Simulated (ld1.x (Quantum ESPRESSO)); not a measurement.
# A PAW potential for V, from input to tests

Do these settings give a usable potential? It is generated, then checked for transferability, scattering, ghosts and hardness.

Program: ld1.x (Quantum ESPRESSO) 7.5. Reference atom: PBE, scalar-relativistic, spherical and spin-unpolarised. All values are calculated.

## Step 1: The atom and the settings

The settings as typed:

```json
{
 "element": "vanadium (V, Z = 23)",
 "type": "PAW",
 "frozen core": "[Ne]",
 "valence charge": "13",
 "reference configuration": "3s2 3p6 3d3 4s0 4p0 (charge +2)",
 "partial waves": "3s (bound): rcut 1.45, rcutus 1.85 bohr; 4s (bound, empty): rcut 1.45, rcutus 1.85 bohr; 3p (bound): rcut 1.65, rcutus 1.80 bohr; 4p (bound, empty): rcut 1.65, rcutus 1.80 bohr; 3d (bound): rcut 1.05, rcutus 1.20 bohr; 3d channel at -0.6 Ry: rcut 1.05, rcutus 1.20 bohr",
 "local potential": "all-electron potential smoothed inside 1.05 bohr (lloc = -1)",
 "core correction": "not asked for",
 "augmentation charge": "PSQ, inside the norm-conserving radii"
}
```

The outer shells as boxes (Hund's rule for the drawing; the calculation is spin-unpolarised):

```
[Ne] core
3s [↑↓]
3p [↑↓][↑↓][↑↓]
3d [↑ ][↑ ][↑ ][  ][  ]
4s [  ]
4p [  ][  ][  ]
```

An earlier all-electron run gives the scale for the radii.

All-electron outer shells of the reference configuration (PBE, scalar-relativistic, ld1.x):

```csv
shell,level (eV),outermost node (bohr),outermost maximum (bohr)
2p,-519.63,–,0.21
3s,-86.78,0.38,0.82
3p,-60.58,0.35,0.84
3d,-21.32,–,0.88
4s,-17.80,1.16,2.46
4p,-12.96,1.27,2.90
4f,-3.85,–,6.29
```

## Step 2: The generation run

File V.in:

```
 &input
   title='V', zed=23., rel=1, dft='PBE', iswitch=3,
   config='[Ar] 3d3 4s0 4p0',
   nld=3, rlderiv=2.00, eminld=-8.0, emaxld=5.0, deld=0.04
 /
 &inputp
   pseudotype=3, lpaw=.true., tm=.true., lloc=-1, rcloc=1.05,
   nlcc=.false.,
   which_augfun='PSQ', rmatch_augfun_nc=.true.,
   file_pseudopw='V.UPF', file_wfcaegen='ae.wfc', file_wfcncgen='nc.wfc', file_beta='beta', file_chi='chi', file_wfcusgen='us.wfc'
 /
6
3S  1  0   2.00   0.00  1.45  1.85  0.0
4S  2  0   0.00   0.00  1.45  1.85  0.0
3P  2  1   6.00   0.00  1.65  1.80  0.0
4P  3  1   0.00   0.00  1.65  1.80  0.0
3D  3  2   3.00   0.00  1.05  1.20  0.0
3D  3  2   0.00  -0.60  1.05  1.20  0.0
 &test
   configts(1)='3s2 3p6 3d3 4s0 4p0'
 /
```

Started as:

```console
ld1.x < V.in > V.out
```

The output, V.out (without the banner and most projector matrices):

```text
     Program LD1 v.7.5
     --------------------------- All-electron run ----------------------------

     V
     scalar relativistic calculation

     atomic number is 23.00
     dft =PBE   lsd =0 sic =0 latt =0  beta=0.20 tr2=1.0E-14
     Exchange-correlation= PBE
                           (   1   4   3   4   0   0   0)
     mesh =1181 r(mesh) = 100.93793 a.u. xmin = -7.00 dx = 0.01250
     1 Ry =  13.60569312 eV, c = 137.03599908

     n l     nl                  e(Ry)          e(Ha)          e(eV)
     1 0     1S 1( 2.00)      -395.5335      -197.7668     -5381.5079
     2 0     2S 1( 2.00)       -45.5012       -22.7506      -619.0760
     2 1     2P 1( 6.00)       -38.1920       -19.0960      -519.6282
     3 0     3S 1( 2.00)        -6.3780        -3.1890       -86.7769
     3 1     3P 1( 6.00)        -4.4528        -2.2264       -60.5836
     3 2     3D 1( 3.00)        -1.5668        -0.7834       -21.3170
     4 0     4S 1( 0.00)        -1.3083        -0.6541       -17.8002
     4 1     4P 1( 0.00)        -0.9529        -0.4764       -12.9643

     final scf error:  9.3E-15 reached in  26 iterations

     Etot =   -1896.393595 Ry,    -948.196797 Ha,  -25801.749288 eV

     Ekin =    1914.021255 Ry,     957.010628 Ha,   26041.585827 eV
     Encl =   -4488.353193 Ry,   -2244.176597 Ha,  -61067.156174 eV
     Eh   =     767.480550 Ry,     383.740275 Ha,   10442.104838 eV
     Exc  =     -89.542206 Ry,     -44.771103 Ha,   -1218.283779 eV

     normalization and overlap integrals

     s(1S/1S) =  1.000000  <r> =   0.0664  <r2> =    0.0059  r(max) =   0.0435
     s(2S/2S) =  1.000000  <r> =   0.3082  <r2> =    0.1123  r(max) =   0.2565
     s(2P/2P) =  1.000000  <r> =   0.2740  <r2> =    0.0925  r(max) =   0.2074
     s(3S/3S) =  1.000000  <r> =   0.9487  <r2> =    1.0381  r(max) =   0.8204
     s(3P/3P) =  1.000000  <r> =   1.0152  <r2> =    1.2131  r(max) =   0.8411
     s(3D/3D) =  1.000000  <r> =   1.3211  <r2> =    2.2395  r(max) =   0.8843
     s(4S/4S) =  1.000000  <r> =   2.8030  <r2> =    8.8790  r(max) =   2.4645
     s(4P/4P) =  1.000000  <r> =   3.3061  <r2> =   12.3891  r(max) =   2.8994

     ------------------------ End of All-electron run ------------------------

     --------------------- Generating PAW atomic setup --------------------

      Generating local potential from pseudized AE potential:
      Matching radius rcloc =   1.0500

      Local pseudo, rcloc= 1.040 Estimated cut-off energy=    22.13 Ry

      Computing core charge for PAW:

       r > 0.48 : true rho core
       r < 0.48 : rho core = a sin(br)/r    a=  28.41  b=   5.54

      Integrated core pseudo-charge :   3.26
      Wfc-us  3S rcutus= 1.849  Estimated cut-off energy=    16.47 Ry
      Wfc-us  4S rcutus= 1.849  Estimated cut-off energy=    34.25 Ry
      Wfc-us  3P rcutus= 1.803  Estimated cut-off energy=    26.25 Ry
      Wfc-us  4P rcutus= 1.803  Estimated cut-off energy=    50.01 Ry
      Wfc-us  3D rcutus= 1.209  Estimated cut-off energy=    77.37 Ry
      Wfc-us  3D rcutus= 1.209  Estimated cut-off energy=    81.02 Ry

     Required augmentation: PSQ   radius:    1.850000

     Q pseudized with Bessel functions
     Expected ecutrho=     439.5892 due to l1=  2   l2=  2

     Estimated PAW energy = -211.800120 Ryd

     The PAW screened D coefficients
     4.04977     7.28330     0.00000     0.00000     0.00000     0.00000
     7.28330     6.69233     0.00000     0.00000     0.00000     0.00000
     0.00000     0.00000    -1.36591     1.59552     0.00000     0.00000
     0.00000     0.00000     1.59552     1.23391     0.00000     0.00000
     0.00000     0.00000     0.00000     0.00000    -0.98151    -0.69507
     0.00000     0.00000     0.00000     0.00000    -0.69507    -0.48576

     The PAW descreened D coefficients (US)
     5.53441     1.09554     0.00000     0.00000     0.00000     0.00000
     1.09554    -2.04992     0.00000     0.00000     0.00000     0.00000
     0.00000     0.00000     7.11347    -0.25904     0.00000     0.00000
     0.00000     0.00000    -0.25904    -3.94635     0.00000     0.00000
     0.00000     0.00000     0.00000     0.00000     2.30218     3.26051
     0.00000     0.00000     0.00000     0.00000     3.26051     1.73553

     ------------------- End of pseudopotential generation -------------------

     [... the all-electron block is printed once more ...]


     Computing logarithmic derivative in   2.00526
     Computing logarithmic derivative in   2.00526
     Computing the partial wave expansion
     R is outside the sphere for l=    0 j= 0.00
     R is outside the sphere for l=    0 j= 0.00
     R is outside the sphere for l=    1 j= 0.00
     R is outside the sphere for l=    1 j= 0.00
     R is outside the sphere for l=    2 j= 0.00
     R is outside the sphere for l=    2 j= 0.00

     ---------------------- Testing the pseudopotential ----------------------

     V
     scalar relativistic calculation

     atomic number is 23.00   valence charge is 13.00
     dft = SLA  PW   PBX  PBC   lsd =0 sic =0 latt =0  beta=0.20 tr2=1.0E-14
     mesh =1181 r(mesh) = 100.93793 xmin = -7.00 dx = 0.01250

     n l     nl             e AE (Ry)        e PS (Ry)    De AE-PS (Ry)
     1 0     3S   1( 2.00)       -6.37798       -6.37798       -0.00000
     2 1     3P   1( 6.00)       -4.45281       -4.45281        0.00000
     3 2     3D   1( 3.00)       -1.56677       -1.56677        0.00000
     2 0     4S   1( 0.00)       -1.30829       -1.30829        0.00000
     3 1     4P   1( 0.00)       -0.95286       -0.95285       -0.00000

     eps = 2.6E-16  iter =  4

     Etot =   -1896.393595 Ry,    -948.196797 Ha,  -25801.749288 eV
     Etotps =  -211.800114 Ry,    -105.900057 Ha,   -2881.687358 eV

     Ekin =     164.531993 Ry,      82.265996 Ha,    2238.571804 eV
     Encl =    -388.829647 Ry,    -194.414824 Ha,   -5290.296855 eV
     Ehrt =     102.039747 Ry,      51.019874 Ha,    1388.321485 eV
     Ecxc =     -89.542207 Ry,     -44.771104 Ha,   -1218.283792 eV

     ---------------------- End of pseudopotential test ----------------------
```

Run time: 2.1 s. Hardware: 1 thread of Neoverse-V1, shared host. This counts the later configuration tests of the new file too.

Partial waves on a coarse radial grid (AE all-electron, PS pseudo):

| r (bohr) | 3s AE | 3s PS |
| --- | --- | --- |
| 0.093 | -0.0524 | 0.1824 |
| 0.185 | -0.5787 | 0.3561 |
| 0.278 | -0.4680 | 0.5185 |
| 0.370 | -0.0470 | 0.6604 |
| 0.463 | 0.4100 | 0.7804 |
| 0.555 | 0.7678 | 0.8724 |
| 0.648 | 1.0024 | 0.9367 |
| 0.740 | 1.1187 | 0.9713 |
| 0.833 | 1.1456 | 0.9782 |
| 0.925 | 1.1103 | 0.9594 |
| 1.018 | 1.0357 | 0.9182 |
| 1.110 | 0.9412 | 0.8596 |
| 1.203 | 0.8374 | 0.7873 |
| 1.295 | 0.7347 | 0.7076 |
| 1.388 | 0.6359 | 0.6239 |
| 1.480 | 0.5461 | 0.5420 |
| 1.573 | 0.4645 | 0.4638 |
| 1.665 | 0.3933 | 0.3934 |
| 1.758 | 0.3306 | 0.3306 |
| 1.850 | 0.2772 | 0.2772 |
| 1.943 | 0.2311 | 0.2311 |
| 2.035 | 0.1924 | 0.1924 |
| 2.128 | 0.1594 | 0.1594 |
| 2.220 | 0.1320 | 0.1320 |
| 2.313 | 0.1088 | 0.1088 |
| 2.405 | 0.0897 | 0.0897 |

## Step 3: Configuration tests

File V.test.in:

```
 &input
   title='V', zed=23., rel=1, dft='PBE', iswitch=2,
   config='[Ar] 3d3 4s0 4p0'
 /
 &test
   file_pseudo='V.UPF', nconf=8,
   configts(1)='3s2 3p6 3d3 4s0 4p0',
   configts(2)='3s2 3p6 3d3 4s2 4p0',
   configts(3)='3s2 3p6 3d3 4s1 4p0',
   configts(4)='3s2 3p6 3d2 4s0 4p0',
   configts(5)='3s2 3p6 3d3 4s0 4p2',
   configts(6)='3s1 3p6 3d3 4s2 4p0',
   configts(7)='3s2 3p6 3d2 4s2 4p1',
   configts(8)='3s2 3p6 3d3 4s0 4p1'
 /
```

Started as:

```console
ld1.x < V.test.in > V.test.out
```

V.test.out, the pseudopotential blocks, each with the warnings that came before it:

```text
     ---------------------- Testing the pseudopotential ----------------------

     V
     scalar relativistic calculation

     atomic number is 23.00   valence charge is 13.00
     dft =SLA  PW   PBX  PBC   lsd =0 sic =0 latt =0  beta=0.20 tr2=1.0E-14
     mesh =1181 r(mesh) = 100.93793 xmin = -7.00 dx = 0.01250

     n l     nl             e AE (Ry)        e PS (Ry)    De AE-PS (Ry)
     1 0     3S   1( 2.00)       -6.37798       -6.37798       -0.00000
     2 1     3P   1( 6.00)       -4.45281       -4.45281        0.00000
     3 2     3D   1( 3.00)       -1.56677       -1.56677        0.00000
     2 0     4S   1( 0.00)       -1.30829       -1.30829        0.00000
     3 1     4P   1( 0.00)       -0.95286       -0.95285       -0.00000

     eps = 2.2E-16  iter =  4

     Etot =   -1896.393595 Ry,    -948.196797 Ha,  -25801.749288 eV
     Etotps =  -211.800114 Ry,    -105.900057 Ha,   -2881.687357 eV

     Ekin =     164.531993 Ry,      82.265996 Ha,    2238.571803 eV
     Encl =    -388.829647 Ry,    -194.414823 Ha,   -5290.296852 eV
     Ehrt =     102.039747 Ry,      51.019874 Ha,    1388.321485 eV
     Ecxc =     -89.542207 Ry,     -44.771104 Ha,   -1218.283792 eV

     ---------------------- End of pseudopotential test ----------------------

     ---------------------- Testing the pseudopotential ----------------------

     V
     [...]
     n l     nl             e AE (Ry)        e PS (Ry)    De AE-PS (Ry)
     1 0     3S   1( 2.00)       -5.16220       -5.15973       -0.00247
     2 1     3P   1( 6.00)       -3.23697       -3.23514       -0.00183
     3 2     3D   1( 3.00)       -0.37958       -0.37845       -0.00113
     2 0     4S   1( 2.00)       -0.34559       -0.34585        0.00027
     3 1     4P   1( 0.00)       -0.10613       -0.10634        0.00021

     eps = 2.0E-15  iter = 21

     Etot =   -1898.012815 Ry,    -949.006408 Ha,  -25823.779905 eV
     Etotps =  -213.419701 Ry,    -106.709850 Ha,   -2903.722956 eV
     dEtot_ae =      -1.619221 Ry
     dEtot_ps =      -1.619587 Ry,   Delta E=       0.000366 Ry

     [...]
     ---------------------- End of pseudopotential test ----------------------

     ---------------------- Testing the pseudopotential ----------------------

     V
     [...]
     n l     nl             e AE (Ry)        e PS (Ry)    De AE-PS (Ry)
     1 0     3S   1( 2.00)       -5.72074       -5.71965       -0.00109
     2 1     3P   1( 6.00)       -3.79624       -3.79542       -0.00083
     3 2     3D   1( 3.00)       -0.92848       -0.92794       -0.00054
     2 0     4S   1( 1.00)       -0.80115       -0.80128        0.00012
     3 1     4P   1( 0.00)       -0.50232       -0.50245        0.00012

     eps = 2.8E-15  iter = 15

     Etot =   -1897.444328 Ry,    -948.722164 Ha,  -25816.045246 eV
     Etotps =  -212.850965 Ry,    -106.425483 Ha,   -2895.984917 eV
     dEtot_ae =      -1.050734 Ry
     dEtot_ps =      -1.050851 Ry,   Delta E=       0.000118 Ry

     [...]
     ---------------------- End of pseudopotential test ----------------------

     ---------------------- Testing the pseudopotential ----------------------

     V
     [...]
     n l     nl             e AE (Ry)        e PS (Ry)    De AE-PS (Ry)
     1 0     3S   1( 2.00)       -7.62866       -7.59546       -0.03320  !
     2 1     3P   1( 6.00)       -5.68090       -5.65374       -0.02716  !
     3 2     3D   1( 2.00)       -2.71620       -2.69080       -0.02539  !
     2 0     4S   1( 0.00)       -2.04038       -2.03917       -0.00120
     3 1     4P   1( 0.00)       -1.60409       -1.60146       -0.00263

     eps = 3.1E-15  iter = 18

     Etot =   -1894.269646 Ry,    -947.134823 Ha,  -25772.851498 eV
     Etotps =  -209.687092 Ry,    -104.843546 Ha,   -2852.938221 eV
     dEtot_ae =       2.123948 Ry
     dEtot_ps =       2.113023 Ry,   Delta E=       0.010926 Ry

     [...]
     ---------------------- End of pseudopotential test ----------------------

     ---------------------- Testing the pseudopotential ----------------------

     V
     [...]
     n l     nl             e AE (Ry)        e PS (Ry)    De AE-PS (Ry)
     1 0     3S   1( 2.00)       -5.36114       -5.36383        0.00270
     2 1     3P   1( 6.00)       -3.43588       -3.43816        0.00228
     3 2     3D   1( 3.00)       -0.56504       -0.56680        0.00176
     2 0     4S   1( 0.00)       -0.45707       -0.45707        0.00000
     3 1     4P   1( 2.00)       -0.19417       -0.19431        0.00015

     eps = 4.3E-15  iter = 19

     Etot =   -1897.509003 Ry,    -948.754502 Ha,  -25816.925197 eV
     Etotps =  -212.915921 Ry,    -106.457961 Ha,   -2896.868685 eV
     dEtot_ae =      -1.115409 Ry
     dEtot_ps =      -1.115807 Ry,   Delta E=       0.000398 Ry

     [...]
     ---------------------- End of pseudopotential test ----------------------

     Warning: n=1, l=0 expected 0 nodes, found 1
     Warning: n=2, l=1 expected 0 nodes, found 1
     ---------------------- Testing the pseudopotential ----------------------

     V
     [...]
     n l     nl             e AE (Ry)        e PS (Ry)    De AE-PS (Ry)
     1 0     3S   1( 1.00)       -6.26440       -6.22992       -0.03448  !
     2 1     3P   1( 6.00)       -4.31725       -4.29066       -0.02659  !
     3 2     3D   1( 3.00)       -1.36728       -1.34193       -0.02535  !
     2 0     4S   1( 2.00)       -0.93168       -0.93171        0.00003
     3 1     4P   1( 0.00)       -0.59102       -0.58746       -0.00357

     eps = 5.9E-15  iter = 35

     Etot =   -1892.321851 Ry,    -946.160925 Ha,  -25746.350392 eV
     Etotps =  -207.745657 Ry,    -103.872828 Ha,   -2826.523656 eV
     dEtot_ae =       4.071744 Ry
     dEtot_ps =       4.054457 Ry,   Delta E=       0.017287 Ry

     [...]
     ---------------------- End of pseudopotential test ----------------------

     ---------------------- Testing the pseudopotential ----------------------

     V
     [...]
     n l     nl             e AE (Ry)        e PS (Ry)    De AE-PS (Ry)
     1 0     3S   1( 2.00)       -5.64939       -5.62552       -0.02386  !
     2 1     3P   1( 6.00)       -3.70681       -3.68787       -0.01894  !
     3 2     3D   1( 2.00)       -0.78057       -0.76450       -0.01607  !
     2 0     4S   1( 2.00)       -0.48216       -0.48282        0.00066
     3 1     4P   1( 1.00)       -0.19073       -0.18983       -0.00090

     eps = 2.8E-15  iter = 21

     Etot =   -1897.588153 Ry,    -948.794076 Ha,  -25818.002079 eV
     Etotps =  -213.002264 Ry,    -106.501132 Ha,   -2898.043434 eV
     dEtot_ae =      -1.194558 Ry
     dEtot_ps =      -1.202149 Ry,   Delta E=       0.007591 Ry

     [...]
     ---------------------- End of pseudopotential test ----------------------

     ---------------------- Testing the pseudopotential ----------------------

     V
     [...]
     n l     nl             e AE (Ry)        e PS (Ry)    De AE-PS (Ry)
     1 0     3S   1( 2.00)       -5.81460       -5.81675        0.00215
     2 1     3P   1( 6.00)       -3.88968       -3.89145        0.00177
     3 2     3D   1( 3.00)       -1.01479       -1.01619        0.00141
     2 0     4S   1( 0.00)       -0.85381       -0.85384        0.00003
     3 1     4P   1( 1.00)       -0.54932       -0.54952        0.00020

     eps = 1.0E-15  iter = 16

     Etot =   -1897.142618 Ry,    -948.571309 Ha,  -25811.940268 eV
     Etotps =  -212.549320 Ry,    -106.274660 Ha,   -2891.880819 eV
     dEtot_ae =      -0.749023 Ry
     dEtot_ps =      -0.749206 Ry,   Delta E=       0.000182 Ry

     [...]
     ---------------------- End of pseudopotential test ----------------------
```

The tests as a table, with energies relative to 3s2 3p6 3d3 4s0 4p0. A star marks tests that logged a warning.

```csv
valence configuration,charge,ΔE all-electron (eV),error AE − PS (meV)
3s2 3p6 3d3 4s2 4p0,0,-22.031,+5.0
3s2 3p6 3d3 4s1 4p0,+1,-14.296,+1.6
3s2 3p6 3d2 4s0 4p0,+3,28.898,+149
3s2 3p6 3d3 4s0 4p2,0,-15.176,+5.4
3s1 3p6 3d3 4s2 4p0 *,+1,55.399,+235
3s2 3p6 3d2 4s2 4p1,0,-16.253,+103
3s2 3p6 3d3 4s0 4p1,+1,-10.191,+2.5
```

## Step 4: Scattering by logarithmic derivatives

Taken from the files of the generation run. The phase is arctan(r·u′/u) with u = r·R, unwrapped, with energies in Ry. A pole is an energy at which the radial function vanishes at the test radius. The pseudo phase is shifted by a multiple of π to meet the all-electron one at the reference energy. Levels narrower than the energy grid can be missing from the poles. Left out: s, p, where the overlap operator is not positive , so their phases aren't trusted. The last column is the largest difference on the grid between −1 and +1 Ry.

| channel | radius (bohr) | reference (Ry) | poles AE | poles PS | window around the reference with phases within 0.05 rad (Ry) | largest difference near zero (rad) |
| --- | --- | --- | --- | --- | --- | --- |
| d | 2.00 | -1.57 | -0.93 | -0.93 | the whole range | 0.000 |

Phases (rad) along the scan:

| E (Ry) | d AE | d PS |
| --- | --- | --- |
| -8.00 | 1.379 | 1.379 |
| -7.52 | 1.372 | 1.372 |
| -7.04 | 1.363 | 1.363 |
| -6.56 | 1.354 | 1.354 |
| -6.08 | 1.343 | 1.343 |
| -5.60 | 1.330 | 1.330 |
| -5.12 | 1.314 | 1.314 |
| -4.64 | 1.294 | 1.294 |
| -4.16 | 1.268 | 1.268 |
| -3.68 | 1.233 | 1.233 |
| -3.20 | 1.178 | 1.178 |
| -2.72 | 1.079 | 1.079 |
| -2.24 | 0.822 | 0.822 |
| -1.76 | -0.333 | -0.333 |
| -1.28 | -1.371 | -1.371 |
| -0.80 | -1.615 | -1.615 |
| -0.32 | -1.730 | -1.730 |
| 0.16 | -1.817 | -1.817 |
| 0.64 | -1.907 | -1.907 |
| 1.12 | -2.022 | -2.022 |
| 1.60 | -2.203 | -2.203 |
| 2.08 | -2.538 | -2.535 |
| 2.56 | -3.152 | -3.144 |
| 3.04 | -3.800 | -3.792 |
| 3.52 | -4.166 | -4.159 |
| 4.00 | -4.356 | -4.350 |
| 4.48 | -4.466 | -4.461 |
| 4.96 | -4.538 | -4.533 |

## Step 5: Plane-wave convergence, by spherical Bessel functions

This step uses the generator's waves and projectors in a separate script. Basis: spherical Bessel functions vanishing at 20 bohr, q² up to the cutoff; potential fixed at the reference.

No cutoffs are read. The overlap operator is not positive in s, p (lowest eigenvalue -0.830), so the test is not defined there. The ghost test is not conclusive.

## Step 6: What came out

| quantity | value |
| --- | --- |
| cutoffs | not determined |
| bound ghosts | not determined |
| largest test error (AE − PS) | +235 meV, for 3s1 3p6 3d3 4s2 4p0 (this test logged a warning) |
| largest phase difference near zero energy, channels read | 0.000 rad |
| lowest eigenvalue of the overlap (Bessel basis) | -0.830 (p) |
| density cutoff estimated by the generator | 440 Ry |

What this shows: The overlap operator is not positive definite in s, p, so a plane-wave run would break down once the basis is large enough. By total energies transferability is poor: the largest error is 235 meV on 55.4 eV, for 3s1 3p6 3d3 4s2 4p0. That test lies far up in energy; among those under 40 eV, nearer to bonding, the largest error is 149 meV. No cutoffs are read. Ghosts could not be judged. Near zero energy the phases of the channels with partial waves that could be evaluated agree within 0.001 rad. All of this concerns the isolated atom, not yet a solid.
